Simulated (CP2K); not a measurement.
**C3H4F4O (2,2,3,3-tetrafluoro-1-propanol) at GFN2-xTB**

Aim: the vertical ionisation energy of C3H4F4O (2,2,3,3-tetrafluoro-1-propanol) at GFN2-xTB, from 2 runs. 

The calculation is run with CP2K 2026.2.

2 further runs of the same task are left out: 1 that didn't finish, 1 set aside as unsound or not needed.

## 1. Starting point

C3H4F4O has 12 atoms, charge 0, and is taken as a singlet. As SMILES, `OCC(F)(F)C(F)F`. The coordinates come from a GFN2-xTB relaxation. This is one conformer, not always the lowest.

Bond lengths: O1–C2 1.395 Å, C2–C3 1.538 Å, C3–F4 1.350 Å, C3–F5 1.365 Å, C3–C6 1.543 Å, C6–F7 1.347 Å, C6–F8 1.343 Å, O1–H9 0.966 Å, C2–H10 1.098 Å, C2–H11 1.092 Å, C6–H12 1.101 Å. Some angles: O1–C2–C3 110.9°, C2–C3–F4 110.6°, C2–C3–F5 108.9°, C2–C3–C6 112.0°, F4–C3–F5 106.1°, F4–C3–C6 111.0°, F5–C3–C6 107.9°, C3–C6–F7 109.6°, C3–C6–F8 111.4°, F7–C6–F8 107.3°.

## 2. Energy and forces at GFN2-xTB

File run.inp:

```
&GLOBAL
 PROJECT run
 RUN_TYPE ENERGY_FORCE
 PRINT_LEVEL MEDIUM
&END GLOBAL

&FORCE_EVAL
 METHOD QUICKSTEP
 &DFT
  CHARGE 0
  MULTIPLICITY 1
  &QS
   METHOD XTB
   EPS_DEFAULT 1.0E-10
   &XTB
    GFN_TYPE TBLITE
    &TBLITE
     METHOD GFN2
    &END TBLITE
    CHECK_ATOMIC_CHARGES F
   &END XTB
  &END QS
  &POISSON
   PERIODIC NONE
   POISSON_SOLVER ANALYTIC
  &END POISSON
  &SCF
   SCF_GUESS ATOMIC
   EPS_SCF 1.0E-07
   MAX_SCF 150
   ADDED_MOS 2
   &DIAGONALIZATION
    ALGORITHM STANDARD
   &END DIAGONALIZATION
   &MIXING
    METHOD DIRECT_P_MIXING
    ALPHA 0.4
   &END MIXING
   &SMEAR ON
    METHOD FERMI_DIRAC
    ELECTRONIC_TEMPERATURE [K] 300
   &END SMEAR
  &END SCF
  &PRINT
   &MOMENTS
    PERIODIC F
    REFERENCE COM
    MAX_MOMENT 1
   &END MOMENTS
   &MO ON
    ENERGIES T
    OCCUPATION_NUMBERS T
    NDIGITS 6
    &EACH
     QS_SCF 0
    &END EACH
    ADD_LAST NUMERIC
   &END MO
   &HIRSHFELD OFF
   &END HIRSHFELD
  &END PRINT
 &END DFT
 &SUBSYS
  &CELL
   ABC [angstrom] 15.8 15.9 15.1
   PERIODIC NONE
  &END CELL
  &COORD
   O      0.217080     1.729200    -0.680590
   C      0.954400     0.562600    -0.476460
   C      0.240880    -0.369960     0.516140
   F      1.011930    -1.440600     0.801660
   F      0.062260     0.293000     1.696080
   C     -1.146430    -0.807910     0.002630
   F     -1.012180    -1.435510    -1.182130
   F     -1.732030    -1.671100     0.848470
   H      0.208800     2.254390     0.129970
   H      1.960260     0.763250    -0.084960
   H      1.036650     0.055860    -1.440640
   H     -1.801620     0.066780    -0.130180
  &END COORD
  &TOPOLOGY
   &CENTER_COORDINATES
   &END CENTER_COORDINATES
  &END TOPOLOGY
 &END SUBSYS
 &PRINT
  &FORCES ON
  &END FORCES
 &END PRINT
&END FORCE_EVAL
```

Started as:

```sh
$ OMP_NUM_THREADS=1 cp2k.psmp -i run.inp -o run.out
```

The program printed:

```text
CP2K| version string:                                       CP2K version 2026.2
[...]
 GLOBAL| Method name                                                        CP2K
[...]
 GLOBAL| Run type                                                   ENERGY_FORCE
[...]
                             - Atoms:                                         12
[...]
                             - Spherical basis functions:                     36
[...]
 Number of electrons:                                                         50
[...]
  *** SCF run converged in    14 steps ***
[...]
  Fermi energy:                                                -0.08562440677704
[...]
 TB_DIPOLE| Moment [Debye]          0.71254529       2.66604293      -0.70242643
 TB_DIPOLE| Derivative [a.u.]       0.00000000       0.00000000       0.00000000
[...]
 ENERGY| Total FORCE_EVAL ( QS ) energy [hartree]            -31.446406005020588
 FORCES| Atomic forces [hartree/bohr]
 FORCES|   Atom     x               y               z               |f|
 FORCES|      1  2.36671997E-05 -3.60910294E-04 -1.37953416E-04   3.87101436E-04
 FORCES|      2  9.65794395E-05  2.29822002E-04 -1.20534406E-04   2.76901216E-04
 FORCES|      3  6.09651514E-05  4.69530068E-05  3.37124875E-04   3.45795482E-04
 FORCES|      4  6.18727880E-05 -5.92751951E-05 -1.45559695E-06   8.56966126E-05
 FORCES|      5 -1.25703325E-05  1.27981372E-05 -1.16605798E-04   1.17977615E-04
 FORCES|      6 -1.61415081E-04 -6.04829836E-05 -1.42628997E-04   2.23732095E-04
 FORCES|      7  1.93702031E-05  2.26155131E-05 -5.33669829E-05   6.11122007E-05
 FORCES|      8 -3.77107963E-05 -5.96145185E-05  3.25479900E-05   7.76876221E-05
 FORCES|      9  6.97111684E-05  2.51995240E-04  1.96182359E-04   3.26877295E-04
 FORCES|     10 -1.40720444E-04 -4.39526570E-05 -5.27422121E-05   1.56575286E-04
 FORCES|     11  8.86554058E-06  8.23125817E-06  1.05418610E-05   1.60462536E-05
 FORCES|     12  1.13851629E-05  1.18204913E-05  4.88903242E-05   5.15714043E-05
 FORCES| Sum     4.96788212E-16  1.43738103E-16  4.10600915E-16
[...]
```

It took 0.46 s on 1 thread of Arm Neoverse N1, shared host; peak memory 0.14 GiB.

## 3. The doublet cation

File mol.inp:

```
&GLOBAL
    PROJECT_NAME mol
    RUN_TYPE ENERGY_FORCE
    PRINT_LEVEL MEDIUM
&END GLOBAL

&FORCE_EVAL
    METHOD QS
    &DFT
        CHARGE 1
        MULTIPLICITY 2
        UKS T
        &QS
            METHOD XTB
            EPS_DEFAULT 1.0E-10
            &XTB
                GFN_TYPE TBLITE
                &TBLITE
                    METHOD GFN2
                &END TBLITE
                CHECK_ATOMIC_CHARGES F
            &END XTB
        &END QS
        &POISSON
            PERIODIC NONE
            POISSON_SOLVER ANALYTIC
        &END POISSON
        &SCF
            SCF_GUESS ATOMIC
            EPS_SCF 1.0E-07
            MAX_SCF 150
            ADDED_MOS 8
            &DIAGONALIZATION
                ALGORITHM STANDARD
            &END DIAGONALIZATION
            &MIXING
                METHOD DIRECT_P_MIXING
                ALPHA 0.4
            &END MIXING
            &SMEAR ON
                METHOD FERMI_DIRAC
                ELECTRONIC_TEMPERATURE [K] 300
            &END SMEAR
        &END SCF
        &PRINT
            &MOMENTS
                PERIODIC F
                REFERENCE COM
                MAX_MOMENT 1
            &END MOMENTS
            &MO ON
                ENERGIES T
                OCCUPATION_NUMBERS T
                NDIGITS 6
                &EACH
                    QS_SCF 0
                &END EACH
                ADD_LAST NUMERIC
            &END MO
            &HIRSHFELD OFF
            &END HIRSHFELD
        &END PRINT
    &END DFT
    ! atoms, cell and kinds
    &SUBSYS
        ! box in angstrom
        &CELL
            ABC [angstrom] 15.8 15.9 15.1
            PERIODIC NONE
        &END CELL
        &COORD
            O      0.217080     1.729200    -0.680590
            C      0.954400     0.562600    -0.476460
            C      0.240880    -0.369960     0.516140
            F      1.011930    -1.440600     0.801660
            F      0.062260     0.293000     1.696080
            C     -1.146430    -0.807910     0.002630
            F     -1.012180    -1.435510    -1.182130
            F     -1.732030    -1.671100     0.848470
            H      0.208800     2.254390     0.129970
            H      1.960260     0.763250    -0.084960
            H      1.036650     0.055860    -1.440640
            H     -1.801620     0.066780    -0.130180
        &END COORD
        &TOPOLOGY
            &CENTER_COORDINATES
            &END CENTER_COORDINATES
        &END TOPOLOGY
    &END SUBSYS
    &PRINT
        &FORCES ON
        &END FORCES
    &END PRINT
&END FORCE_EVAL
```

Started as:

```sh
$ OMP_NUM_THREADS=1 cp2k.psmp mol.inp > mol.out
```

The program printed:

```text
CP2K| version string:                                       CP2K version 2026.2
[...]
 GLOBAL| Method name                                                        CP2K
[...]
 GLOBAL| Run type                                                   ENERGY_FORCE
[...]
                             - Atoms:                                         12
[...]
                             - Spherical basis functions:                     36
[...]
 Number of electrons:                                                         25
[...]
  *** SCF run converged in    17 steps ***
[...]
  Fermi energy:                                                -0.69366777610542
[...]
 TB_DIPOLE| Moment [Debye]          1.88283071       5.10790091      -1.72585430
 TB_DIPOLE| Derivative [a.u.]       0.00000000       0.00000000       0.00000000
[...]
 ENERGY| Total FORCE_EVAL ( QS ) energy [hartree]            -30.868908285793939
 FORCES| Atomic forces [hartree/bohr]
 FORCES|   Atom     x               y               z               |f|
 FORCES|      1  1.56346520E-02 -2.55639878E-02  3.88501423E-03   3.02167694E-02
 FORCES|      2 -1.89887191E-02  2.17172696E-02 -2.24302022E-02   3.65421021E-02
 FORCES|      3  2.48213598E-02 -8.59679240E-03  4.14563922E-02   4.90778687E-02
 FORCES|      4 -1.18922950E-02  1.23163289E-02 -5.11267373E-03   1.78677942E-02
 FORCES|      5 -1.56409484E-04 -7.45143326E-03 -1.30788114E-02   1.50533594E-02
 FORCES|      6 -2.29602312E-02 -2.51221708E-02 -1.51153447E-02   3.72393519E-02
 FORCES|      7  6.66606475E-04  6.51045896E-03  1.07336472E-02   1.25714606E-02
 FORCES|      8  1.16885482E-02  1.05824515E-02 -6.03020373E-03   1.68811669E-02
 FORCES|      9 -2.69822474E-03  1.11253347E-02  4.98533459E-03   1.24862745E-02
 FORCES|     10  3.88821534E-03  4.60412504E-04  5.89011947E-03   7.07274385E-03
 FORCES|     11  1.67530375E-03 -2.03822010E-03 -5.16378574E-03   5.79876426E-03
 FORCES|     12 -1.67880605E-03  6.06034817E-03 -1.94860967E-05   6.28860791E-03
 FORCES| Sum     2.55871713E-17 -3.70363462E-16 -4.66139172E-17
[...]
```

It took 0.52 s on 1 thread of Arm Neoverse N1, shared host; peak memory 0.14 GiB.

## 4. What came out

At GFN2-xTB:

| quantity | value |
| --- | --- |
| singlet C3H4F4O: total energy | -31.44641 Eh |
| singlet C3H4F4O: dipole moment (from atomic charges alone) | 2.85 D |
| singlet C3H4F4O: HOMO energy | -12.60 eV |
| singlet C3H4F4O: LUMO energy | -1.45 eV |
| singlet C3H4F4O: HOMO–LUMO gap | 11.14 eV |
| singlet C3H4F4O: largest force on an atom | 0.020 eV/Å |
| doublet cation: total energy | -30.86891 Eh |
| doublet cation: HOMO energy (highest over α and β) | -18.99 eV |
| doublet cation: LUMO energy (lowest over α and β) | -18.77 eV |
| doublet cation: largest force on an atom | 2.524 eV/Å |
| vertical ionisation energy (to the doublet cation) | 15.715 eV |

**Reading.** Removing an electron at fixed nuclei costs 15.71 eV (362 kcal/mol). No empirical shift is applied, and without it xTB methods put this difference several eV too high. The dipole (singlet C3H4F4O) comes from point charges on the atoms alone, without atomic dipoles, so it is partial.
